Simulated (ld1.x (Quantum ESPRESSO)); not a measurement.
**Probing ld1.x with odd inputs (Ag, PAW)**

A potential is built and tested first. Its input is then changed in one place at a time, on purpose and often against sense, to learn how the program reacts.

Method: ld1.x (Quantum ESPRESSO) 7.5, LDA (PZ), fully relativistic.

11 further runs of the same task are left out: 3 that didn't finish, 8 set aside as unsound or not needed.

**1. Settings**

Typed settings, in words:

```
element                 : silver (Ag, Z = 47)
type                    : PAW
frozen core             : [Kr]
valence charge          : 11
reference configuration : 4d10 5s0 5p0 (charge +1)
partial waves           : 5s (bound, empty): rcut 2.25, rcutus 2.65 bohr; 5s channel at 2.45 Ry: rcut 2.25, rcutus 2.65 bohr; 5p (bound, empty): rcut 2.45, rcutus 2.90 bohr; 5p channel at 0.4 Ry: rcut 2.45, rcutus 2.90 bohr; 4d (bound): rcut 1.80, rcutus 1.95 bohr; 4d channel at -0.8 Ry: rcut 1.80, rcutus 1.95 bohr
local potential         : all-electron potential smoothed inside 1.50 bohr (lloc = -1)
core correction         : Bessel-smoothed model core, default radius (core density twice the valence density)
augmentation charge     : BESSEL, radius 1.95 bohr
```

The outer shells as boxes (Hund's rule for the drawing; the calculation is spin-unpolarised):

```
[Kr] core
4d [↑↓][↑↓][↑↓][↑↓][↑↓]
5s [  ]
5p [  ][  ][  ]
```

The nodes and maxima of the atom's own shells, from an earlier all-electron run, set the scale for the radii.

All-electron outer shells of the reference configuration (LDA (PZ), scalar-relativistic, ld1.x):

```json
{"shell": "4s", "level (eV)": "-103.37", "outermost node (bohr)": "0.44", "outermost maximum (bohr)": "0.82"}
{"shell": "4p", "level (eV)": "-66.98", "outermost node (bohr)": "0.44", "outermost maximum (bohr)": "0.87"}
{"shell": "4d", "level (eV)": "-15.92", "outermost node (bohr)": "0.43", "outermost maximum (bohr)": "1.04"}
{"shell": "5s", "level (eV)": "-11.63", "outermost node (bohr)": "1.11", "outermost maximum (bohr)": "2.34"}
{"shell": "5p", "level (eV)": "-6.42", "outermost node (bohr)": "1.24", "outermost maximum (bohr)": "3.00"}
```

**2. The input that generates**

File Ag.in:

```
 &input
   title='Ag', zed=47., rel=2, dft='PZ', iswitch=3,
   config='[Kr] 4d10 5s0 5p0', rel_dist='average',
   nld=5, rlderiv=3.15, eminld=-3.0, emaxld=5.0, deld=0.02
 /
 &inputp
   pseudotype=3, lpaw=.true., tm=.true., lloc=-1, rcloc=1.50,
   nlcc=.true., new_core_ps=.true.,
   which_augfun='BESSEL', rmatch_augfun=1.95,
   file_pseudopw='Ag.UPF', file_wfcaegen='ae.wfc', file_wfcncgen='nc.wfc', file_beta='beta', file_chi='chi', file_wfcusgen='us.wfc'
 /
6
5S  1  0   0.00   0.00  2.25  2.65  0.0
5S  1  0   0.00   2.45  2.25  2.65  0.0
5P  2  1   0.00   0.00  2.45  2.90  0.0
5P  2  1   0.00   0.40  2.45  2.90  0.0
4D  3  2  10.00   0.00  1.80  1.95  0.0
4D  3  2   0.00  -0.80  1.80  1.95  0.0
 &test
   configts(1)='4d10 5s0 5p0'
 /
```

Launch:

```sh
ld1.x < Ag.in > Ag.out
```

Output in Ag.out (without the banner and most projector matrices):

```text
     Program LD1 v.7.5
     --------------------------- All-electron run ----------------------------

     Ag
     dirac relativistic calculation

     atomic number is 47.00
     dft =PZ   lsd =0 sic =0 latt =0  beta=0.20 tr2=1.0E-14
     Exchange-correlation= PZ
                           (   1   1   0   0   0   0   0)
     mesh =1237 r(mesh) =  99.46963 a.u. xmin = -7.00 dx = 0.01250
     1 Ry =  13.60569312 eV, c = 137.03599908

     n l j   nl                  e(Ry)          e(Ha)          e(eV)
     Spin orbit split results
     1 0 0.5 1S 1( 2.00)     -1858.9581      -929.4790    -25292.4132
     2 0 0.5 2S 1( 2.00)      -274.2136      -137.1068     -3730.8663
     2 1 0.5 2P 1( 2.00)      -255.0208      -127.5104     -3469.7349
     2 1 1.5 2P 1( 4.00)      -242.1538      -121.0769     -3294.6701
     3 0 0.5 3S 1( 2.00)       -50.7311       -25.3656      -690.2322
     3 1 0.5 3P 1( 2.00)       -43.0870       -21.5435      -586.2281
     3 1 1.5 3P 1( 4.00)       -40.8160       -20.4080      -555.3305
     4 0 0.5 4S 1( 2.00)        -7.5930        -3.7965      -103.3076
     4 1 0.5 4P 1( 2.00)        -5.1821        -2.5910       -70.5054
     4 1 1.5 4P 1( 4.00)        -4.8036        -2.4018       -65.3559
     3 2 1.5 3D 1( 4.00)       -27.2293       -13.6146      -370.4734
     3 2 2.5 3D 1( 6.00)       -26.7715       -13.3857      -364.2447
     4 2 1.5 4D 1( 4.00)        -1.1954        -0.5977       -16.2644
     4 2 2.5 4D 1( 6.00)        -1.1534        -0.5767       -15.6929
     5 0 0.5 5S 1( 0.00)        -0.8545        -0.4272       -11.6260
     5 1 0.5 5P 1( 0.00)        -0.4867        -0.2434        -6.6221
     5 1 1.5 5P 1( 0.00)        -0.4653        -0.2326        -6.3303
     Averaged results
     1 0     1S 1( 2.00)     -1858.9581      -929.4790    -25292.4132
     2 0     2S 1( 2.00)      -274.2136      -137.1068     -3730.8663
     2 1     2P 1( 6.00)      -246.4428      -123.2214     -3353.0251
     3 0     3S 1( 2.00)       -50.7311       -25.3656      -690.2322
     3 1     3P 1( 6.00)       -41.5730       -20.7865      -565.6297
     4 0     4S 1( 2.00)        -7.5930        -3.7965      -103.3076
     4 1     4P 1( 6.00)        -4.9297        -2.4649       -67.0724
     3 2     3D 1(10.00)       -26.9546       -13.4773      -366.7362
     4 2     4D 1(10.00)        -1.1702        -0.5851       -15.9215
     5 0     5S 1( 0.00)        -0.8545        -0.4272       -11.6260
     5 1     5P 1( 0.00)        -0.4724        -0.2362        -6.4276

     final scf error:  6.1E-15 reached in  28 iterations

     Etot =  -10624.076885 Ry,   -5312.038443 Ha, -144547.929814 eV

     Ekin =   11115.603019 Ry,    5557.801509 Ha,  151235.483552 eV
     Encl =  -25747.355332 Ry,  -12873.677666 Ha, -350310.615373 eV
     Eh   =    4296.232510 Ry,    2148.116255 Ha,   58453.221114 eV
     Exc  =    -288.557082 Ry,    -144.278541 Ha,   -3926.019106 eV

     normalization and overlap integrals

     s(1S/1S) =  1.000000  <r> =   0.0311  <r2> =    0.0013  r(max) =   0.0202
     s(2S/2S) =  1.000000  <r> =   0.1347  <r2> =    0.0214  r(max) =   0.1136
     s(2P/2P) =  1.000000  <r> =   0.1142  <r2> =    0.0160  r(max) =   0.0885
     s(2P/2P) =  1.000000  <r> =   0.1192  <r2> =    0.0173  r(max) =   0.0930
     s(3S/3S) =  1.000000  <r> =   0.3690  <r2> =    0.1559  r(max) =   0.3328
     s(3P/3P) =  1.000000  <r> =   0.3605  <r2> =    0.1512  r(max) =   0.3206
     s(3P/3P) =  1.000000  <r> =   0.3714  <r2> =    0.1603  r(max) =   0.3287
     s(4S/4S) =  1.000000  <r> =   0.9117  <r2> =    0.9435  r(max) =   0.8186
     s(4P/4P) =  1.000000  <r> =   0.9791  <r2> =    1.1010  r(max) =   0.8606
     s(4P/4P) =  1.000000  <r> =   1.0115  <r2> =    1.1755  r(max) =   0.8824
     s(3D/3D) =  1.000000  <r> =   0.3440  <r2> =    0.1411  r(max) =   0.2725
     s(3D/3D) =  1.000000  <r> =   0.3475  <r2> =    0.1439  r(max) =   0.2759
     s(4D/4D) =  1.000000  <r> =   1.3763  <r2> =    2.3196  r(max) =   1.0252
     s(4D/4D) =  1.000000  <r> =   1.3987  <r2> =    2.3989  r(max) =   1.0381
     s(5S/5S) =  1.000000  <r> =   2.7767  <r2> =    8.7707  r(max) =   2.3393
     s(5P/5P) =  1.000000  <r> =   3.5300  <r2> =   14.3257  r(max) =   2.9296
     s(5P/5P) =  1.000000  <r> =   3.6452  <r2> =   15.2649  r(max) =   3.0037

     ------------------------ End of All-electron run ------------------------

     --------------------- Generating PAW atomic setup --------------------

      Generating local potential from pseudized AE potential:
      Matching radius rcloc =   1.5000

      Local pseudo, rcloc= 1.492 Estimated cut-off energy=    11.08 Ry

      Computing core charge for nlcc:

       r > 0.79 : true rho core
      Core charge pseudized with two Bessel functions
      Integrated core pseudo-charge :  12.01

     Fully relativistic calculation: |psi|^2

     Wfc 5S LC norm =  0.99995038 SC norm =  0.00004805 missing  0.00000157
     Speed at rcutus      0.453 a.u.,  v/c =  0.003304,  (v/c)^2 =  0.00001092

     Wfc 5P LC norm =  0.99997016 SC norm =  0.00002966 missing  0.00000019
     Speed at rcutus      0.469 a.u.,  v/c =  0.003420,  (v/c)^2 =  0.00001169

     Wfc 5P LC norm =  0.99997186 SC norm =  0.00002480 missing  0.00000334
     Speed at rcutus      0.469 a.u.,  v/c =  0.003420,  (v/c)^2 =  0.00001170

     Wfc 4D LC norm =  0.99978805 SC norm =  0.00021192 missing  0.00000002
     Speed at rcutus      0.542 a.u.,  v/c =  0.003957,  (v/c)^2 =  0.00001565

     Wfc 4D LC norm =  0.99979386 SC norm =  0.00020586 missing  0.00000029
     Speed at rcutus      0.562 a.u.,  v/c =  0.004099,  (v/c)^2 =  0.00001680
      Wfc-us  5S rcutus= 2.651  Estimated cut-off energy=     6.60 Ry
      Wfc-us  5S rcutus= 2.651  Estimated cut-off energy=    14.38 Ry
      Wfc-us  5P rcutus= 2.930  Estimated cut-off energy=     8.73 Ry
      Wfc-us  5P rcutus= 2.930  Estimated cut-off energy=     8.67 Ry
      Wfc-us  5P rcutus= 2.930  Estimated cut-off energy=    10.69 Ry
      Wfc-us  5P rcutus= 2.930  Estimated cut-off energy=    10.42 Ry
      Wfc-us  4D rcutus= 1.964  Estimated cut-off energy=    30.53 Ry
      Wfc-us  4D rcutus= 1.964  Estimated cut-off energy=    30.48 Ry
      Wfc-us  4D rcutus= 1.964  Estimated cut-off energy=    34.30 Ry
      Wfc-us  4D rcutus= 1.964  Estimated cut-off energy=    33.53 Ry

     Required augmentation: BESSEL   radius:    1.950000
     Suggested rho cutoff for augmentation:  25.75 Ry

     Estimated PAW energy = -345.314689 Ryd

     The PAW screened D coefficients
     2.08704     1.62270     0.00000     0.00000     0.00000     0.00000
     0.00000     0.00000     0.00000     0.00000
     1.62270     1.50534     0.00000     0.00000     0.00000     0.00000
     0.00000     0.00000     0.00000     0.00000
     0.00000     0.00000     0.46838     0.00000     0.50319     0.00000
     0.00000     0.00000     0.00000     0.00000
     0.00000     0.00000     0.00000     0.41189     0.00000     0.45796
     0.00000     0.00000     0.00000     0.00000
     0.00000     0.00000     0.50319     0.00000     0.54805     0.00000
     0.00000     0.00000     0.00000     0.00000
     0.00000     0.00000     0.00000     0.45796     0.00000     0.51532
     0.00000     0.00000     0.00000     0.00000
     0.00000     0.00000     0.00000     0.00000     0.00000     0.00000
    -0.94264     0.00000    -0.51019     0.00000
     0.00000     0.00000     0.00000     0.00000     0.00000     0.00000
     0.00000    -0.88942     0.00000    -0.48496
     0.00000     0.00000     0.00000     0.00000     0.00000     0.00000
    -0.51019     0.00000    -0.27403     0.00000
     0.00000     0.00000     0.00000     0.00000     0.00000     0.00000
     0.00000    -0.48496     0.00000    -0.26246

     The PAW descreened D coefficients (US)
    -0.16563     0.16913     0.00000     0.00000     0.00000     0.00000
     0.00000     0.00000     0.00000     0.00000
     0.16913     0.74338     0.00000     0.00000     0.00000     0.00000
     0.00000     0.00000     0.00000     0.00000
     0.00000     0.00000    -0.32010     0.00000    -0.32393     0.00000
     0.00000     0.00000     0.00000     0.00000
     0.00000     0.00000     0.00000    -0.26808     0.00000    -0.28917
     0.00000     0.00000     0.00000     0.00000
     0.00000     0.00000    -0.32393     0.00000    -0.32692     0.00000
     0.00000     0.00000     0.00000     0.00000
     0.00000     0.00000     0.00000    -0.28917     0.00000    -0.31010
     0.00000     0.00000     0.00000     0.00000
     0.00000     0.00000     0.00000     0.00000     0.00000     0.00000
     2.28481     0.00000     1.38684     0.00000
     0.00000     0.00000     0.00000     0.00000     0.00000     0.00000
     0.00000     2.20320     0.00000     1.33530
     0.00000     0.00000     0.00000     0.00000     0.00000     0.00000
     1.38684     0.00000     0.84126     0.00000
     0.00000     0.00000     0.00000     0.00000     0.00000     0.00000
     0.00000     1.33530     0.00000     0.80873

     ------------------- End of pseudopotential generation -------------------

     [... the all-electron block is printed once more ...]


     Computing logarithmic derivative in   3.13811
     Computing logarithmic derivative in   3.13811
     Computing the partial wave expansion
     R is outside the sphere for l=    0 j= 0.50
     R is outside the sphere for l=    0 j= 0.50
     R is outside the sphere for l=    1 j= 0.50
     R is outside the sphere for l=    1 j= 0.50
     R is outside the sphere for l=    1 j= 1.50
     R is outside the sphere for l=    1 j= 1.50
     R is outside the sphere for l=    2 j= 1.50
     R is outside the sphere for l=    2 j= 1.50
     R is outside the sphere for l=    2 j= 2.50
     R is outside the sphere for l=    2 j= 2.50

     ---------------------- Testing the pseudopotential ----------------------

     Ag
     dirac relativistic calculation

     atomic number is 47.00   valence charge is 11.00
     dft = SLA  PZ   NOGX NOGC   lsd =0 sic =0 latt =0  beta=0.20 tr2=1.0E-14
     mesh =1237 r(mesh) =  99.46963 xmin = -7.00 dx = 0.01250

     n l  j  nl             e AE (Ry)       e PS (Ry)    De AE-PS (Ry)
     3 2 1.5 4D   1( 4.00)       -1.19541       -1.19542        0.00000
     3 2 2.5 4D   1( 6.00)       -1.15341       -1.15341        0.00001
     1 0 0.5 5S   1( 0.00)       -0.85450       -0.85450        0.00000
     2 1 0.5 5P   1( 0.00)       -0.48671       -0.48671        0.00000
     2 1 1.5 5P   1( 0.00)       -0.46527       -0.46527        0.00000

     eps = 5.8E-15  iter =  3

     Etot =  -10624.076885 Ry,   -5312.038443 Ha, -144547.929814 eV
     Etotps =  -345.314698 Ry,    -172.657349 Ha,   -4698.245814 eV

     Ekin =     157.432978 Ry,      78.716489 Ha,    2141.984783 eV
     Encl =    -279.964940 Ry,    -139.982470 Ha,   -3809.117062 eV
     Ehrt =      65.774339 Ry,      32.887170 Ha,     894.905476 eV
     Ecxc =    -288.557075 Ry,    -144.278537 Ha,   -3926.019011 eV
     (Ecc =     -22.354459 Ry,     -11.177230 Ha,    -304.147911 eV)

     ---------------------- End of pseudopotential test ----------------------
```

Wall time 2.6 s (1 thread, shared host). (Generation and the later configuration tests together.)

**3. Configuration tests**

File Ag.test.in:

```
 &input
   title='Ag', zed=47., rel=2, dft='PZ', iswitch=2,
   config='[Kr] 4d10 5s0 5p0', rel_dist='average'
 /
 &test
   file_pseudo='Ag.UPF', nconf=8,
   configts(1)='4d10 5s0 5p0',
   configts(2)='4d10 5s1 5p0',
   configts(3)='4d9 5s0 5p0',
   configts(4)='4d8 5s0 5p0',
   configts(5)='4d10 5s0 5p1',
   configts(6)='4d10 5s0.5 5p0',
   configts(7)='4d7 5s0 5p0',
   configts(8)='4d9 5s1 5p1'
 /
```

Launch:

```sh
ld1.x < Ag.test.in > Ag.test.out
```

Ag.test.out, the pseudopotential blocks, each with the warnings that came before it:

```text
     ---------------------- Testing the pseudopotential ----------------------

     Ag
     dirac relativistic calculation

     atomic number is 47.00   valence charge is 11.00
     dft =SLA  PZ   NOGX NOGC   lsd =0 sic =0 latt =0  beta=0.20 tr2=1.0E-14
     mesh =1237 r(mesh) =  99.46963 xmin = -7.00 dx = 0.01250

     n l  j  nl             e AE (Ry)       e PS (Ry)    De AE-PS (Ry)
     3 2 1.5 4D   1( 4.00)       -1.19541       -1.19542        0.00000
     3 2 2.5 4D   1( 6.00)       -1.15341       -1.15341        0.00001
     1 0 0.5 5S   1( 0.00)       -0.85450       -0.85450        0.00000
     2 1 0.5 5P   1( 0.00)       -0.48671       -0.48671        0.00000
     2 1 1.5 5P   1( 0.00)       -0.46527       -0.46527        0.00000

     eps = 5.8E-15  iter =  3

     Etot =  -10624.076885 Ry,   -5312.038443 Ha, -144547.929814 eV
     Etotps =  -345.314698 Ry,    -172.657349 Ha,   -4698.245814 eV

     Ekin =     157.432978 Ry,      78.716489 Ha,    2141.984783 eV
     Encl =    -279.964940 Ry,    -139.982470 Ha,   -3809.117062 eV
     Ehrt =      65.774339 Ry,      32.887170 Ha,     894.905476 eV
     Ecxc =    -288.557075 Ry,    -144.278537 Ha,   -3926.019011 eV
     (Ecc =     -22.354459 Ry,     -11.177230 Ha,    -304.147911 eV)

     ---------------------- End of pseudopotential test ----------------------

     ---------------------- Testing the pseudopotential ----------------------

     Ag
     [...]
     n l  j  nl             e AE (Ry)       e PS (Ry)    De AE-PS (Ry)
     3 2 1.5 4D   1( 4.00)       -0.58825       -0.58850        0.00025
     3 2 2.5 4D   1( 6.00)       -0.54698       -0.54720        0.00022
     1 0 0.5 5S   1( 1.00)       -0.34697       -0.34690       -0.00008
     2 1 0.5 5P   1( 0.00)       -0.06906       -0.06914        0.00008
     2 1 1.5 5P   1( 0.00)       -0.05931       -0.05940        0.00009

     eps = 6.3E-15  iter =  9

     Etot =  -10624.672538 Ry,   -5312.336269 Ha, -144556.034079 eV
     Etotps =  -345.910348 Ry,    -172.955174 Ha,   -4706.350043 eV
     dEtot_ae =      -0.595652 Ry
     dEtot_ps =      -0.595650 Ry,   Delta E=      -0.000003 Ry

     [...]
     ---------------------- End of pseudopotential test ----------------------

     Warning: n=2, l=1 expected 0 nodes, found 1
     ---------------------- Testing the pseudopotential ----------------------

     Ag
     [...]
     n l  j  nl             e AE (Ry)       e PS (Ry)    De AE-PS (Ry)
     3 2 1.5 4D   1( 3.60)       -2.16950       -2.18009        0.01059  !
     3 2 2.5 4D   1( 5.40)       -2.12374       -2.13405        0.01032  !
     1 0 0.5 5S   1( 0.00)       -1.55305       -1.55474        0.00170
     2 1 0.5 5P   1( 0.00)       -1.08916       -1.09332        0.00417
     2 1 1.5 5P   1( 0.00)       -1.05342       -1.13132        0.07791  !

     eps = 7.3E-15  iter = 11

     Etot =  -10622.431668 Ry,   -5311.215834 Ha, -144525.545495 eV
     Etotps =  -343.665184 Ry,    -171.832592 Ha,   -4675.803029 eV
     dEtot_ae =       1.645217 Ry
     dEtot_ps =       1.649514 Ry,   Delta E=      -0.004297 Ry

     [...]
     ---------------------- End of pseudopotential test ----------------------

     ---------------------- Testing the pseudopotential ----------------------

     Ag
     [...]
     n l  j  nl             e AE (Ry)       e PS (Ry)    De AE-PS (Ry)
     3 2 1.5 4D   1( 3.20)       -3.26064       -3.29476        0.03412  !
     3 2 2.5 4D   1( 4.80)       -3.21098       -3.24442        0.03344  !
     1 0 0.5 5S   1( 0.00)       -2.33343       -2.34204        0.00862  !
     2 1 0.5 5P   1( 0.00)       -1.78598       -2.22126        0.43529  !
     2 1 1.5 5P   1( 0.00)       -1.73596       -1.73596        0.00000

     eps = 1.3E-15  iter =  7

     Etot =  -10619.753996 Ry,   -5309.876998 Ha, -144489.113915 eV
     Etotps =  -340.966632 Ry,    -170.483316 Ha,   -4639.087358 eV
     dEtot_ae =       4.322889 Ry
     dEtot_ps =       4.348066 Ry,   Delta E=      -0.025177 Ry

     [...]
     ---------------------- End of pseudopotential test ----------------------

     ---------------------- Testing the pseudopotential ----------------------

     Ag
     [...]
     n l  j  nl             e AE (Ry)       e PS (Ry)    De AE-PS (Ry)
     3 2 1.5 4D   1( 4.00)       -0.72998       -0.72991       -0.00007
     3 2 2.5 4D   1( 6.00)       -0.68828       -0.68822       -0.00007
     1 0 0.5 5S   1( 0.00)       -0.44505       -0.44511        0.00006
     2 1 0.5 5P   1( 0.33)       -0.14472       -0.14478        0.00006
     2 1 1.5 5P   1( 0.67)       -0.13272       -0.13277        0.00006

     eps = 5.9E-15  iter = 16

     Etot =  -10624.377325 Ry,   -5312.188662 Ha, -144552.017503 eV
     Etotps =  -345.615200 Ry,    -172.807600 Ha,   -4702.334354 eV
     dEtot_ae =      -0.300440 Ry
     dEtot_ps =      -0.300502 Ry,   Delta E=       0.000063 Ry

     [...]
     ---------------------- End of pseudopotential test ----------------------

     ---------------------- Testing the pseudopotential ----------------------

     Ag
     [...]
     n l  j  nl             e AE (Ry)       e PS (Ry)    De AE-PS (Ry)
     3 2 1.5 4D   1( 4.00)       -0.87983       -0.87992        0.00009
     3 2 2.5 4D   1( 6.00)       -0.83823       -0.83832        0.00008
     1 0 0.5 5S   1( 0.50)       -0.59309       -0.59310        0.00000
     2 1 0.5 5P   1( 0.00)       -0.26789       -0.26796        0.00007
     2 1 1.5 5P   1( 0.00)       -0.25224       -0.25232        0.00008

     eps = 9.4E-16  iter =  9

     Etot =  -10624.438325 Ry,   -5312.219162 Ha, -144552.847454 eV
     Etotps =  -345.676151 Ry,    -172.838075 Ha,   -4703.163629 eV
     dEtot_ae =      -0.361440 Ry
     dEtot_ps =      -0.361453 Ry,   Delta E=       0.000013 Ry

     [...]
     ---------------------- End of pseudopotential test ----------------------

     ---------------------- Testing the pseudopotential ----------------------

     Ag
     [...]
     n l  j  nl             e AE (Ry)       e PS (Ry)    De AE-PS (Ry)
     3 2 1.5 4D   1( 2.80)       -4.44870       -4.52175        0.07306  !
     3 2 2.5 4D   1( 4.20)       -4.39502       -4.46691        0.07189  !
     1 0 0.5 5S   1( 0.00)       -3.18247       -3.20513        0.02267  !
     2 1 0.5 5P   1( 0.00)       -2.55970       -2.55970        0.00000
     2 1 1.5 5P   1( 0.00)       -2.49542       -2.49542        0.00000

     eps = 2.6E-16  iter =  9

     Etot =  -10615.937801 Ry,   -5307.968901 Ha, -144437.191935 eV
     Etotps =  -337.098718 Ry,    -168.549359 Ha,   -4586.461709 eV
     dEtot_ae =       8.139084 Ry
     dEtot_ps =       8.215980 Ry,   Delta E=      -0.076896 Ry

     [...]
     ---------------------- End of pseudopotential test ----------------------

     ---------------------- Testing the pseudopotential ----------------------

     Ag
     [...]
     n l  j  nl             e AE (Ry)       e PS (Ry)    De AE-PS (Ry)
     3 2 1.5 4D   1( 3.60)       -0.95612       -0.93556       -0.02055  !
     3 2 2.5 4D   1( 5.40)       -0.91153       -0.89122       -0.02031  !
     1 0 0.5 5S   1( 1.00)       -0.51673       -0.51263       -0.00410
     2 1 0.5 5P   1( 0.33)       -0.17750       -0.17579       -0.00171
     2 1 1.5 5P   1( 0.67)       -0.16138       -0.16296        0.00158

     eps = 7.2E-15  iter = 21

     Etot =  -10624.042887 Ry,   -5312.021443 Ha, -144547.467242 eV
     Etotps =  -345.281203 Ry,    -172.640601 Ha,   -4697.790087 eV
     dEtot_ae =       0.033998 Ry
     dEtot_ps =       0.033495 Ry,   Delta E=       0.000503 Ry

     [...]
     ---------------------- End of pseudopotential test ----------------------
```

Excitation and ionisation energies from 4d10 5s0 5p0, with the error of the potential. A star marks tests that logged a warning.

| valence configuration | charge | ΔE all-electron (eV) | error AE − PS (meV) |
| --- | --- | --- | --- |
| 4d10 5s1 5p0 | 0 | -8.104 | 0.0 |
| 4d9 5s0 5p0 * | +2 | 22.384 | -58 |
| 4d8 5s0 5p0 | +3 | 58.816 | -343 |
| 4d10 5s0 5p1 | 0 | -4.088 | +0.9 |
| 4d10 5s0.5 5p0 | +0.5 | -4.918 | +0.2 |
| 4d7 5s0 5p0 | +4 | 110.738 | -1046 |
| 4d9 5s1 5p1 | 0 | 0.463 | +6.8 |

(Continued in part 2 of 2.)
